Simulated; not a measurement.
# BW2: a trial structure relaxed

Aim: relax a trial structure of BW2 and see where it ends.

Computed with an electronic-structure code (DFT PBE, scalar-relativistic, plane waves, PAW, unless a step's input says otherwise).

## Step 1: Starting point

The structure is orthorhombic, space group Pmmn (No. 59). The conventional cell has a = 3.573 Å, b = 4.400 Å, c = 6.195 Å, α = 90.00°, β = 90.00°, γ = 90.00°. Around B (site symmetry mm2) lie 2 W at 2.08 to 2.13 Å. W (site symmetry mm2) has 1 W at 1.98 Å and 1 B at 2.08 Å as nearest neighbours. W (site symmetry mm2) has 1 W at 1.98 Å and 1 B at 2.13 Å as nearest neighbours.

As a file:

```
CELL_PARAMETERS angstrom
3.57273 0.00000 0.00000
0.00000 4.39992 0.00000
0.00000 0.00000 6.19507
ATOMIC_POSITIONS crystal
B 0.00000 0.50000 0.88227
B 0.50000 0.00000 0.11773
W 0.00000 0.50000 0.54594
W 0.50000 0.00000 0.45406
W 0.00000 0.50000 0.22630
W 0.50000 0.00000 0.77370
```

Recipe of the guess: random cell by space group and Wyckoff sites (Pmmn, No. 59). Its size is a rough estimate.

## Step 2: The guess as it stands, on a coarse mesh

input.yaml reads:

```yaml
crystal:
  lattice:
    - [3.57273386, 0.0, 0.0]
    - [0.0, 4.39992413, 0.0]
    - [0.0, 0.0, 6.19507242]
  atoms:
    - { symbol: B, position: [0.0, 0.5, 0.88226688] }
    - { symbol: B, position: [0.5, 0.0, 0.11773312] }
    - { symbol: W, position: [0.0, 0.5, 0.5459354] }
    - { symbol: W, position: [0.5, 0.0, 0.4540646] }
    - { symbol: W, position: [0.0, 0.5, 0.22630265] }
    - { symbol: W, position: [0.5, 0.0, 0.77369735] }
basis:
  ecutwfc: 420
kpoints:
  mp_grid: { grid: [6, 4, 4] }
hamiltonian:
  xc: pbe
scf:
  occupations: { method: gaussian, width: 0.1 }
  lower_state_search: "off"
output:
  forces: true
  stress: true
  eigenvalues: true
```

Command:

```bash
$ dft run input.yaml --threads 1 --pin off --max-ram 2560MiB --backend cpu --events-out ev --progress --plain --runs-dir out
```

What it wrote, cut to the lines that bear on the results:

```text
[...]
SCF converged after 7 iterations
Free energy (F): -41837.052095 eV
[...]
E sigma→0 (E₀):  -41837.038050 eV
Entropy (-TS):   -0.028090 eV (-4.682 meV/atom)
Fermi energy:    15.511565 eV
[...]
--- Forces (eV/Å), atoms counted from 1 ---
  atom   1  B      0.00000000     0.00000000     0.15341435
  atom   2  B      0.00000000     0.00000000    -0.15341435
  atom   3  W      0.00000000     0.00000000    14.76067770
  atom   4  W      0.00000000     0.00000000   -14.76067770
  atom   5  W      0.00000000     0.00000000   -14.83352020
  atom   6  W      0.00000000     0.00000000    14.83352020
[...]
--- Stress (GPa, compression-positive) ---
      -24.619523       0.000000       0.000000
        0.000000     -22.776866       0.000000
        0.000000       0.000000     109.884305
  P = ⅓ Tr σ = 20.8293 GPa (208.293 kbar)
--- Band table (eV; the first three rows and the last of 36) ---
[...]
```

Wall time 20 s (1 thread of Intel Xeon at 2.50GHz (Skylake/Cascade Lake), shared host); peak memory 0.41 GiB.

The probe gives pressure 20.8 GPa, largest force 14.83 eV/Å, gap on this mesh none (metal). A cheap, loose relaxation comes first.

[end of part 1 of 4]
